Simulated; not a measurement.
**ZrC4: from a guess to a relaxed structure**

The task: take a trial cell of ZrC4 to zero force and stress.

Program: an electronic-structure code. Level of theory: DFT PBE, scalar-relativistic, plane waves, PAW. These are calculated values, not measurements.

## Step 1: The starting structure

Symmetry: P6/mmm, No. 191, hexagonal system. Conventional cell: a = 4.232 Å, b = 4.232 Å, c = 5.069 Å, α = 90.00°, β = 90.00°, γ = 120.00°. Around Zr (site symmetry 6/mmm) lie 2 C at 2.53 Å. C (site symmetry mmm) is surrounded by 6 C at 2.12 Å. C (site symmetry 6/mmm) has 6 C at 2.12 Å and 2 Zr at 2.53 Å in its first shell of neighbours.

Coordinates:

```xyz
5
Lattice="4.2325 0.0000 0.0000 -2.1162 3.6655 0.0000 0.0000 0.0000 5.0695" Properties=species:S:1:pos:R:3 pbc="T T T"
Zr    0.0000    0.0000    2.5347
C     2.1162    0.0000    0.0000
C    -1.0581    1.8327    0.0000
C     1.0581    1.8327    0.0000
C     0.0000    0.0000    0.0000
```

Recipe of the guess: random cell by space group and Wyckoff sites (P6/mmm, No. 191). Its size is a rough estimate.

## Step 2: The guess as it stands, on a coarse mesh

The input, input.yaml:

```yaml
crystal:
  lattice:
    - [4.23249895, 0.0, 0.0]
    - [-2.11624947, 3.66545161, 0.0]
    - [0.0, 0.0, 5.06947385]
  atoms:
    - { symbol: Zr, position: [0.0, 0.0, 0.5] }
    - { symbol: C, position: [0.5, 0.0, 0.0] }
    - { symbol: C, position: [0.0, 0.5, 0.0] }
    - { symbol: C, position: [0.5, 0.5, 0.0] }
    - { symbol: C, position: [0.0, 0.0, 0.0] }
basis:
  ecutwfc: 420
kpoints:
  mp_grid: { grid: [6, 6, 4] }
hamiltonian:
  xc: pbe
scf:
  occupations: { method: gaussian, width: 0.1 }
  lower_state_search: "off"
output:
  forces: true
  stress: true
  eigenvalues: true
```

Started as:

```
$ dft run input.yaml --threads 1 --pin off --max-ram 2560MiB --backend cpu --events-out ev --progress --plain --runs-dir out
```

Standard output, shortened:

```text
[...]
SCF converged after 7 iterations
Free energy (F): -5170.604609 eV
[...]
E sigma→0 (E₀):  -5170.593600 eV
Entropy (-TS):   -0.022017 eV (-4.403 meV/atom)
Fermi energy:    6.928399 eV
[...]
--- Forces (eV/Å), atoms counted from 1 ---
  atom   1  Zr    -0.00000000    -0.00000000     0.00000000
  atom   2  C      0.00000000     0.00000000     0.00000000
  atom   3  C     -0.00000000    -0.00000000     0.00000000
  atom   4  C      0.00000000     0.00000000     0.00000000
  atom   5  C      0.00000000     0.00000000     0.00000000
[...]
--- Stress (GPa, compression-positive) ---
      -20.634070      -0.000000       0.000000
        0.000000     -20.634070       0.000000
        0.000000       0.000000     -33.564616
  P = ⅓ Tr σ = -24.9443 GPa (-249.443 kbar)
--- Band table (eV; the first three rows and the last of 21) ---
  k-point 0: bands = ["-43.5767", "-21.5277", "-21.5277", "-21.3828", "-8.1596", "0.0988", "0.4985", "0.4985", "0.7582", "0.7582", "0.9245", "2.0909", "5.2102", "7.4214", "7.4214", "7.8156", "7.8156", "7.8720", "8.1588"]
[...]
```

It took 2 s on 1 thread of Arm Neoverse V2, shared host; peak memory 0.33 GiB.

The probe gives pressure -24.9 GPa, largest force 0.00 eV/Å, gap on this mesh none (metal). A guess like this is first relaxed loosely on the coarse mesh.

## Step 3: A loose first relaxation

Edit input.yaml of step 2 so:

```diff
@@ -24 +24,6 @@
   eigenvalues: true
+relax:
+  adjacent_minimum: "off"
+  f_tol: 0.04
+  max_steps: 70
+  cell: { stress_tol: 0.4 }
```

Started as:

```
$ dft run input.yaml --threads 1 --pin off --max-ram 2560MiB --backend cpu --events-out ev --progress --plain --runs-dir out
```

Standard output:

```text
Warning: RAYON_NUM_THREADS=1 ignored (pool sized by the plan → 1); use --threads N
Engine: dft, aarch64-unknown-linux-gnu
Pseudopotentials: kind: paw
Pseudopotential: Zr, paw, valence charge 12, recommended cutoff 420 eV (normal), Zr.paw
Pseudopotential: C, paw, valence charge 4, recommended cutoff 420 eV (normal), C.paw
Functional definition: PBE
  parameter kappa = 0.804
  parameter beta = 0.06672455060314922
  exchange = pbe_x(kappa = kappa, mu = beta*pi^2/3)
  correlation = pbe_c(beta = beta)
Crystal: 5 atoms, lattice volume = 78.648 Å³
Basis set: ecut = 420 eV, 1499 PW (Γ), exchange–correlation on 60×60×72 points (8 copies of the dense FFT grid, shifted against one another)
Bands: 19, of which v1, the nominal top of the filled ones, is band 14 counted from 1 (13 counted from 0)
Symmetry: 24 space group operations
Space group: P6/mmm (ITA 191), of the structure as read, at distance tolerance 4.3e-5 Å
k-points: 21 of 144
Non-local potential: Zr, projectors of the file, l = 0: 3, l = 1: 2, l = 2: 2, l = 3: 2
Non-local potential: C, projectors of the file, l = 0: 2, l = 1: 2, l = 2: 1
PAW form: soft (Blöchl's): semilocal exchange-correlation on the pseudo side does not see the compensation charge
PAW one-centre angular grid: Zr, 590 points (default); XC on 64 Gauss nodes
PAW one-centre angular grid: C, 110 points (default); XC on 64 Gauss nodes
Initial density: superposition of atomic densities (neutral atoms: chi_scale 0, normalization atom), corrected by the library's trained network
Initial wavefunctions: pseudopotential atomic-orbital guess
Functional: x = pbe(κ = 0.804, μ = 0.2195149727645171), c = pbe(β = 0.06672455060314922)
SCF iter   1: F=—  HF=-5170.617745 eV  |F-HF|=—  |Δ(HF+E_count)|=         —  Δρ=7.94e-3  dr2=6.79e-2  ethr=1.77e-3  ⟨swp⟩=4.1  Hψ=1670  notcnv=0
preconditioner: auto → Kerker (q_TF=auto, 2.297 Å⁻¹)  [metal: Δε(μ)=0.018 eV  Ē_g=6.658 eV  σ=0.100 eV  W_gap=0.10  n_scr=20 (ndim 8)  ℏωp=18.7 eV  f_vac=0.000  D(μ)=4.99/eV (n_scr^D=52)]
SCF iter   2: F=—  HF=-5170.608702 eV  |F-HF|=—  |Δ(HF+E_count)|=   9.04e-3  Δρ=4.27e-3  dr2=2.10e-2  ethr=2.42e-4  ⟨swp⟩=1.0  Hψ=567  notcnv=0
SCF iter   3: F=—  HF=-5170.604810 eV  |F-HF|=—  |Δ(HF+E_count)|=   3.89e-3  Δρ=8.80e-4  dr2=1.48e-3  ethr=7.48e-5  ⟨swp⟩=2.3  Hψ=535  notcnv=0
SCF iter   4: F=—  HF=-5170.604587 eV  |F-HF|=—  |Δ(HF+E_count)|=   2.23e-4  Δρ=2.92e-4  dr2=1.15e-4  ethr=5.28e-6  ⟨swp⟩=2.1  Hψ=489  notcnv=0
SCF iter   5: F=—  HF=-5170.604588 eV  |F-HF|=—  |Δ(HF+E_count)|=   8.65e-7  Δρ=7.54e-5  dr2=5.56e-6  ethr=4.10e-7  ⟨swp⟩=2.2  Hψ=544  notcnv=0
SCF iter   6: F=—  HF=-5170.604608 eV  |F-HF|=—  |Δ(HF+E_count)|=   2.08e-5  Δρ=1.98e-5  dr2=2.71e-7  ethr=1.99e-8  ⟨swp⟩=2.4  Hψ=620  notcnv=0
SCF iter   7: F=-5170.604609 eV  HF=-5170.604609 eV  |F-HF|=2.76e-9  |Δ(HF+E_count)|=   1.99e-7  Δρ=3.96e-6  dr2=1.61e-8  ethr=3.57e-10  ⟨swp⟩=5.1  Hψ=1604  notcnv=0
the search or the solves at the SCF's close seem to have found levels that the self-consistency loop had missed (the run counts 1). By its estimate they hold under 1e-12 electrons; where the run keeps them, the occupations were computed again with them
SCF 1 converged in 7 iterations: F = -5170.604609 eV  dr2 = 1.61e-8
relax step   1: F+E_penalty+E_count = -5170.60460854 eV  Δ(F+E_penalty+E_count) = +0.000e0 eV  max|allowed force component| = 1.026e-30 eV/Å  Δτ_max = 0.0000 Å  P = -24.944 GPa  Ω = 78.648 Å³  (7 SCF iters, dr2 threshold 1.00e-7 eV, accepted)
Crystal: 5 atoms, lattice volume = 71.470 Å³
Basis set: ecut = 420 eV, 1361 PW (Γ), exchange–correlation on 60×60×72 points (8 copies of the dense FFT grid, shifted against one another)
Initial density: handed on by an earlier stage of this run
Initial wavefunctions: those handed on with the density
iter 1 solved again at ethr=3.13e-4 eV; its pass at ethr=3.10e-3 eV (dr2=8.76e-2 eV) is discarded
SCF iter   1: F=—  HF=-5171.817371 eV  |F-HF|=—  |Δ(HF+E_count)|=         —  Δρ=8.91e-3  dr2=9.04e-2  ethr=3.13e-4  ⟨swp⟩=1.0  Hψ=2525  notcnv=0
preconditioner: auto → Kerker (q_TF=auto, 2.334 Å⁻¹)  [metal: Δε(μ)=0.071 eV  Ē_g=7.098 eV  σ=0.100 eV  W_gap=0.37  n_scr=20 (ndim 8)  ℏωp=19.6 eV  f_vac=0.000  D(μ)=4.11/eV (n_scr^D=40)]
SCF iter   2: F=—  HF=-5171.800328 eV  |F-HF|=—  |Δ(HF+E_count)|=   1.70e-2  Δρ=3.40e-3  dr2=9.47e-3  ethr=3.13e-4  ⟨swp⟩=2.0  Hψ=555  notcnv=0
SCF iter   3: F=—  HF=-5171.798231 eV  |F-HF|=—  |Δ(HF+E_count)|=   2.10e-3  Δρ=1.64e-3  dr2=2.86e-3  ethr=3.38e-5  ⟨swp⟩=1.0  Hψ=400  notcnv=0
SCF iter   4: F=—  HF=-5171.797472 eV  |F-HF|=—  |Δ(HF+E_count)|=   7.60e-4  Δρ=3.24e-4  dr2=1.03e-4  ethr=1.02e-5  ⟨swp⟩=2.5  Hψ=604  notcnv=0
SCF iter   5: F=—  HF=-5171.797473 eV  |F-HF|=—  |Δ(HF+E_count)|=   1.41e-6  Δρ=1.01e-4  dr2=1.04e-5  ethr=3.68e-7  ⟨swp⟩=2.5  Hψ=668  notcnv=0
SCF iter   6: F=—  HF=-5171.797473 eV  |F-HF|=—  |Δ(HF+E_count)|=   2.77e-7  Δρ=5.73e-5  dr2=6.51e-6  ethr=3.71e-8  ⟨swp⟩=2.2  Hψ=580  notcnv=0
SCF iter   7: F=-5171.797473 eV  HF=-5171.797473 eV  |F-HF|=7.90e-8  |Δ(HF+E_count)|=   5.09e-7  Δρ=1.39e-5  dr2=1.93e-7  ethr=1.79e-9  ⟨swp⟩=3.2  Hψ=1420  notcnv=0
the search or the solves at the SCF's close seem to have found levels that the self-consistency loop had missed (the run counts 1). By its estimate they hold under 1e-12 electrons; where the run keeps them, the occupations were computed again with them
SCF 2 converged in 7 iterations: F = -5171.797473 eV  dr2 = 1.93e-7
relax step   2: F+E_penalty+E_count = -5171.79747290 eV  Δ(F+E_penalty+E_count) = -1.193e0 eV  max|allowed force component| = 2.156e-30 eV/Å  Δτ_max = 0.0000 Å  P = -22.321 GPa  Ω = 71.470 Å³  energy of the carried Pulay correction = +1.014e-2 eV  (7 SCF iters, dr2 threshold 5.00e-7 eV, accepted)
Crystal: 5 atoms, lattice volume = 64.741 Å³
Basis set: ecut = 420 eV, 1287 PW (Γ), exchange–correlation on 60×60×72 points (8 copies of the dense FFT grid, shifted against one another)
iter 1 solved again at ethr=3.72e-4 eV; its pass at ethr=3.10e-3 eV (dr2=1.04e-1 eV) is discarded
SCF iter   1: F=—  HF=-5172.780527 eV  |F-HF|=—  |Δ(HF+E_count)|=         —  Δρ=1.08e-2  dr2=1.08e-1  ethr=3.72e-4  ⟨swp⟩=1.0  Hψ=2568  notcnv=0
preconditioner: auto → Kerker (q_TF=auto, 2.373 Å⁻¹)  [metal: Δε(μ)=0.024 eV  Ē_g=7.552 eV  σ=0.100 eV  W_gap=0.13  n_scr=20 (ndim 8)  ℏωp=20.6 eV  f_vac=0.000  D(μ)=4.33/eV (n_scr^D=52)]
SCF iter   2: F=—  HF=-5172.759242 eV  |F-HF|=—  |Δ(HF+E_count)|=   2.13e-2  Δρ=4.42e-3  dr2=1.16e-2  ethr=3.72e-4  ⟨swp⟩=2.1  Hψ=591  notcnv=0
SCF iter   3: F=—  HF=-5172.756578 eV  |F-HF|=—  |Δ(HF+E_count)|=   2.66e-3  Δρ=1.96e-3  dr2=2.93e-3  ethr=4.16e-5  ⟨swp⟩=1.0  Hψ=415  notcnv=0
SCF iter   4: F=—  HF=-5172.755825 eV  |F-HF|=—  |Δ(HF+E_count)|=   7.53e-4  Δρ=3.65e-4  dr2=1.24e-4  ethr=1.04e-5  ⟨swp⟩=2.6  Hψ=632  notcnv=0
SCF iter   5: F=—  HF=-5172.755822 eV  |F-HF|=—  |Δ(HF+E_count)|=   3.10e-6  Δρ=1.41e-4  dr2=2.45e-5  ethr=4.44e-7  ⟨swp⟩=2.1  Hψ=506  notcnv=0
SCF iter   6: F=—  HF=-5172.755820 eV  |F-HF|=—  |Δ(HF+E_count)|=   1.81e-6  Δρ=6.17e-5  dr2=4.68e-6  ethr=8.74e-8  ⟨swp⟩=2.1  Hψ=528  notcnv=0
SCF iter   7: F=-5172.755820 eV  HF=-5172.755820 eV  |F-HF|=1.46e-8  |Δ(HF+E_count)|=   2.40e-8  Δρ=1.42e-5  dr2=1.67e-7  ethr=1.79e-9  ⟨swp⟩=3.4  Hψ=1536  notcnv=0
SCF 3 converged in 7 iterations: F = -5172.755820 eV  dr2 = 1.67e-7
relax step   3: F+E_penalty+E_count = -5172.75582019 eV  Δ(F+E_penalty+E_count) = -9.583e-1 eV  max|allowed force component| = 1.735e-30 eV/Å  Δτ_max = 0.0000 Å  P = -17.388 GPa  Ω = 64.741 Å³  energy of the carried Pulay correction = +2.054e-2 eV  (7 SCF iters, dr2 threshold 5.00e-7 eV, accepted)
[... 12 lines left out ...]
relax step   4: F+E_penalty+E_count = -5173.37998335 eV  Δ(F+E_penalty+E_count) = -6.242e-1 eV  max|allowed force component| = 1.210e-30 eV/Å  Δτ_max = 0.0000 Å  P = -8.300 GPa  Ω = 57.832 Å³  energy of the carried Pulay correction = +3.216e-2 eV  (7 SCF iters, dr2 threshold 5.00e-7 eV, accepted)
[... 12 lines left out ...]
relax step   5: F+E_penalty+E_count = -5173.51821541 eV  Δ(F+E_penalty+E_count) = -1.382e-1 eV  max|allowed force component| = 2.787e-30 eV/Å  Δτ_max = 0.0000 Å  P = +0.503 GPa  Ω = 52.322 Å³  energy of the carried Pulay correction = +4.194e-2 eV  (7 SCF iters, dr2 threshold 5.00e-7 eV, accepted)
[... 10 lines left out ...]
relax step   6: F+E_penalty+E_count = -5173.52175206 eV  Δ(F+E_penalty+E_count) = -3.537e-3 eV  max|allowed force component| = 2.104e-30 eV/Å  Δτ_max = 0.0000 Å  P = -0.088 GPa  Ω = 52.305 Å³  energy of the carried Pulay correction = +4.187e-2 eV  (6 SCF iters, dr2 threshold 5.00e-7 eV, accepted)
[... 10 lines left out ...]
relax step   7: F+E_penalty+E_count = -5173.51237152 eV  Δ(F+E_penalty+E_count) = +9.381e-3 eV  max|allowed force component| = 2.945e-30 eV/Å  Δτ_max = 0.0000 Å  P = -0.325 GPa  Ω = 52.305 Å³  stress off target by 4.52e-1 GPa  SCF on the basis re-selected at this cell (its energy is not comparable with the rows above)  (5 SCF iters)
[... 10 lines left out ...]
relax step   8: F+E_penalty+E_count = -5173.51288095 eV  Δ(F+E_penalty+E_count) = -5.094e-4 eV  max|allowed force component| = 2.051e-29 eV/Å  Δτ_max = 0.0000 Å  P = +0.261 GPa  Ω = 52.021 Å³  energy of the carried Pulay correction = +4.745e-4 eV  (5 SCF iters, dr2 threshold 5.00e-7 eV, accepted)
[... 8 lines left out ...]
relax step   9: F+E_penalty+E_count = -5173.51289412 eV  Δ(F+E_penalty+E_count) = -1.317e-5 eV  max|allowed force component| = 2.314e-30 eV/Å  Δτ_max = 0.0000 Å  P = -0.021 GPa  Ω = 52.153 Å³  energy of the carried Pulay correction = +2.656e-4 eV  (4 SCF iters, dr2 threshold 4.90e-7 eV, accepted)
iter 1 solved again at ethr=7.13e-8 eV; its pass at ethr=3.10e-3 eV (dr2=2.00e-5 eV) is discarded
SCF iter   1: F=—  HF=-5173.512590 eV  |F-HF|=—  |Δ(HF+E_count)|=         —  Δρ=2.88e-5  dr2=3.67e-7  ethr=7.13e-8  ⟨swp⟩=3.0  Hψ=2903  notcnv=0
preconditioner: auto → Kerker (q_TF=auto, 2.460 Å⁻¹)  [metal: Δε(μ)=0.043 eV  Ē_g=8.964 eV  σ=0.100 eV  W_gap=0.23  n_scr=20 (ndim 8)  ℏωp=23.0 eV  f_vac=0.000  D(μ)=2.79/eV (n_scr^D=22)]
SCF iter   2: F=—  HF=-5173.512626 eV  |F-HF|=—  |Δ(HF+E_count)|=   3.52e-5  Δρ=1.64e-5  dr2=1.74e-7  ethr=1.31e-9  ⟨swp⟩=2.0  Hψ=652  notcnv=0
SCF iter   3: F=—  HF=-5173.512626 eV  |F-HF|=—  |Δ(HF+E_count)|=   2.54e-8  Δρ=8.54e-6  dr2=5.35e-8  ethr=6.23e-10  ⟨swp⟩=1.0  Hψ=399  notcnv=0
SCF iter   4: F=-5173.512626 eV  HF=-5173.512626 eV  |F-HF|=9.64e-11  |Δ(HF+E_count)|=   6.72e-9  Δρ=1.07e-6  dr2=4.04e-10  ethr=1.14e-11  ⟨swp⟩=3.0  Hψ=1653  notcnv=0
SCF 10 converged in 4 iterations: F = -5173.512626 eV  dr2 = 4.04e-10
relax step  10: F+E_penalty+E_count = -5173.51262565 eV  Δ(F+E_penalty+E_count) = +2.685e-4 eV  max|allowed force component| = 6.732e-30 eV/Å  Δτ_max = 0.0000 Å  P = -0.025 GPa  Ω = 52.153 Å³  stress off target by 3.98e-2 GPa  SCF on the basis re-selected at this cell (its energy is not comparable with the rows above)  (4 SCF iters)
basis re-selected at this cell: Δ(F+E_penalty+E_count) = +2.685e-4 eV, ΔP = -0.003 GPa vs the last step (what re-selecting the basis moved, of the pressure what is left beyond the Pulay correction that the steps carried, after the strain that the cell walked since its last selection, with what the two solves' SCF thresholds leave and, on support functions, any second-order correction that the steps lacked; it is no measure of the basis error at this ecutwfc). This SCF's stress stands 3.98e-2 GPa from its target on what of the cell is left free (relax.cell.stress_tol is 4.00e-1 GPa) and its largest allowed force component is 6.73e-30 eV/Å (relax.f_tol is 4.00e-2 eV/Å): within both
SCF converged after 4 iterations
Free energy (F): -5173.512626 eV
Harris-Foulkes:  -5173.512626 eV  (|F-HF|=9.64e-11)
Internal energy: -5173.498664 eV  (E = F + TS)
E sigma→0 (E₀):  -5173.505645 eV
Entropy (-TS):   -0.013961 eV (-2.792 meV/atom)
Fermi energy:    12.336450 eV
--- Per-component energies (eV) ---
  E_band       = -59.038589
  E_kinetic    = 667.771907
  E_local      = -985.143443  (includes V_loc(G=0)·N_el)
  E_nonlocal   = 189.764389
  E_hartree    = 296.626680
  E_xc         = -350.441744
  E_vxc        = -424.774646  (∫ρ·V_xc dr)
  E_paw        = -3345.400680  (= ΣΔE_a)
  E_vpaw       = -99.909882  (= ΣTr[D̂ρ^β])
  E_aug_tail   = 0.000040  (compensation charges beyond the density's cutoff)
  E_ewald      = -1646.675813
  E_smearing   = -0.013961  (= −TS)
  E_closure    = 0.000000  (closes the sum)
  Σ components = -5173.512626   (vs F -5173.512626, Δ=0.00e0)
--- Forces (eV/Å), atoms counted from 1 ---
  atom   1  Zr     0.00000000    -0.00000000     0.00000000
  atom   2  C      0.00000000     0.00000000     0.00000000
  atom   3  C      0.00000000     0.00000000     0.00000000
  atom   4  C      0.00000000     0.00000000     0.00000000
  atom   5  C     -0.00000000     0.00000000     0.00000000
  max |Σ_I F_I| component: 8.41e-30 eV/Å
--- Stress (GPa, compression-positive) ---
       -0.039787      -0.000000       0.000000
       -0.000000      -0.039787       0.000000
        0.000000       0.000000       0.005171
  P = ⅓ Tr σ = -0.0248 GPa (-0.248 kbar)
--- Band table (eV; the first three rows and the last of 21) ---
  k-point 0: bands = ["-37.1223", "-15.3473", "-15.1135", "-15.1135", "-6.4147", "3.2912", "3.2912", "3.6406", "4.8390", "5.8087", "6.0691", "6.0691", "10.9092", "13.4384", "13.4384", "13.5408", "13.6124", "13.6124", "13.7751"]
  k-point 1: bands = ["-37.1216", "-15.4210", "-15.1086", "-15.1086", "-6.0840", "3.1079", "3.1079", "3.6581", "4.5941", "5.4941", "6.1911", "6.1911", "10.2847", "11.9815", "11.9815", "13.8002", "14.3378", "14.3378", "15.5286"]
  k-point 2: bands = ["-37.1209", "-15.4922", "-15.1037", "-15.1037", "-5.7295", "2.9376", "2.9376", "3.6761", "3.7947", "6.3270", "6.3276", "6.3276", "8.5617", "11.2609", "11.2609", "15.4833", "15.4833", "15.6639", "16.3743"]
  k-point 20: bands = ["-37.1081", "-15.4266", "-15.2101", "-15.2101", "-2.5765", "-2.5765", "-2.1196", "6.5939", "7.3059", "7.3059", "8.1030", "8.1030", "9.7723", "12.8159", "14.3615", "14.3615", "14.7770", "14.7770", "16.9196"]
--- Relaxed structure (8 steps of the walk, 8 accepted, 2 SCFs on fresh bases) ---
  F+E_penalty+E_count = -5173.51262565 eV   max|allowed force component| = 6.732e-30 eV/Å   (the final SCF, on the basis selected at the relaxed cell)
  cell:  # Å, volume = 52.1531 Å³
    - [3.7678123154224017, -2.5698144259391192e-9, 0.0]
    - [-1.8839061554856762, 3.2630211831325733, 0.0]
    - [0.0, 0.0, 4.242001251192679]
  atoms:
    - { symbol: Zr, position: [-1.0826262842451541e-35, -1.978136227294283e-35, 0.5] }
    - { symbol: C, position: [0.5, 0.0, 0.0] }
    - { symbol: C, position: [0.0, 0.5, 0.0] }
    - { symbol: C, position: [0.5, 0.4999999999999999, 0.0] }
    - { symbol: C, position: [-6.106521348636151e-35, -7.22292104957354e-36, 0.0] }
```

It took 16 s on 1 thread of Arm Neoverse V2, shared host; peak memory 0.34 GiB.

Relaxation path:

```csv
step,energy from step 1 (eV/cell),largest force component (eV/Å),pressure (GPa),volume (Å³)
1,0.0000,0.0000,-24.94,78.65
2,-1.1929,0.0000,-22.32,71.47
3,-2.1512,0.0000,-17.39,64.74
4,-2.7754,0.0000,-8.30,57.83
5,-2.9136,0.0000,0.50,52.32
6,-2.9171,0.0000,-0.09,52.30
7,-2.9078,0.0000,-0.32,52.30
8,-2.9083,0.0000,0.26,52.02
9,-2.9083,0.0000,-0.02,52.15
10,-2.9080,0.0000,-0.02,52.15
```

Step 1 is the start. Steps 7, 10 each repeat the geometry before them on a plane-wave basis chosen anew, so the energy can jump there without any move.

|  | before | after | change |
| --- | --- | --- | --- |
| a (Å) | 4.232 | 3.768 | -11.0 % |
| b (Å) | 4.232 | 3.768 | -11.0 % |
| c (Å) | 5.069 | 4.242 | -16.3 % |
| volume (Å³/atom) | 15.73 | 10.43 | -33.7 % |
| shortest distance (Å) | 2.116 | 1.884 | -11.0 % |
| space group (0.01 Å) | P6/mmm | P6/mmm | same |

The run keeps the 24 symmetry operations of the start, so it could not have lowered the symmetry.

## Step 4: Spin check on a coarse mesh

The input, input.yaml:

```yaml
crystal:
  lattice:
    - [3.7678123154, 0.0, 0.0]
    - [-1.8839061577, 3.2630211818, 0.0]
    - [0.0, 0.0, 4.2420012512]
  atoms:
    - { symbol: Zr, position: [0.0, 0.0, 0.5], spin: 1.0 }
    - { symbol: C, position: [0.5, 0.0, 0.0] }
    - { symbol: C, position: [0.0, 0.5, 0.0] }
    - { symbol: C, position: [0.5, 0.5, 0.0] }
    - { symbol: C, position: [0.0, 0.0, 0.0] }
basis:
  ecutwfc: 420
kpoints:
  mp_grid: { grid: [6, 6, 4] }
hamiltonian:
  xc: pbe
scf:
  occupations: { method: gaussian, width: 0.1 }
  lower_state_search: "off"
output:
  forces: true
  stress: true
  eigenvalues: true
  populations: true
magnetization:
  spin_polarized: true
```

Started as:

```
$ dft run input.yaml --threads 1 --pin off --max-ram 2560MiB --backend cpu --events-out ev --progress --plain --runs-dir out
```

Standard output, shortened:

```text
[...]
SCF converged after 16 iterations
Magnetization: 0.0000 μB (14.0000 up, 14.0000 down)
Absolute magnetization: 0.0000 μB (∫|ρ↑−ρ↓|, with the PAW one-centre terms)
Spin contamination: 0.0000 ħ² per cell (⟨S²⟩ above its minimum at these occupations)
Per-site moments (μB) at R_I (Å): [(4.118635675087592e-6, 0.8749127580599999), (-4.644229867335264e-8, 0.7771112900478842), (-4.644229865615496e-8, 0.7771112900478842), (-4.644229867732004e-8, 0.7771112900478842), (5.166111020567196e-7, 0.7771112900478842)]
Free energy (F): -5173.512626 eV
[...]
E sigma→0 (E₀):  -5173.505645 eV
Entropy (-TS):   -0.013961 eV (-2.792 meV/atom)
Fermi energy:    12.336452 eV
[...]
--- Forces (eV/Å), atoms counted from 1 ---
  atom   1  Zr     0.00000000     0.00000000     0.00000000
  atom   2  C      0.00000000    -0.00000000     0.00000000
  atom   3  C     -0.00000000     0.00000000     0.00000000
  atom   4  C      0.00000000     0.00000000     0.00000000
  atom   5  C      0.00000000     0.00000000     0.00000000
[...]
--- Stress (GPa, compression-positive) ---
       -0.039794      -0.000000       0.000000
       -0.000000      -0.039794      -0.000000
        0.000000      -0.000000       0.005185
  P = ⅓ Tr σ = -0.0248 GPa (-0.248 kbar)
--- Band table (eV; the first three rows and the last of 42) ---
  k-point 0 ↑: bands = ["-37.1223", "-15.3473", "-15.1135", "-15.1135", "-6.4147", "3.2912", "3.2912", "3.6406", "4.8390", "5.8087", "6.0691", "6.0691", "10.9091", "13.4384", "13.4384", "13.5408", "13.6124", "13.6124", "13.7751", "13.7751"]
[...]
--- Löwdin populations: 5 sites ---
  site symbol       q [e]    m [muB]
     0     Zr     11.2011     0.0000
     1      C      4.1669    -0.0000
     2      C      4.1669    -0.0000
     3      C      4.1669    -0.0000
     4      C      4.1384     0.0000
  spilling = 0.005710 (of n_electrons = 28.000000)
```

It took 4.8 s on 1 thread of Arm Neoverse V2, shared host; peak memory 0.32 GiB.

Site by site:

```tsv
atom	Löwdin electrons
Zr1	11.20
C2	4.17
C3	4.17
C4	4.17
C5	4.14
```

The Löwdin counts miss 0.16 of the 28 electrons, which the atomic orbitals do not span, so they are no charges.

The same cell is solved with trial moments on Zr. The largest site moment that stays is 0.00 μB and the cell's total 0.00 μB. The workflow keeps spin only above 0.25 μB on a site, so the next run goes without spin.

(Part 1 of 2 ends here.)
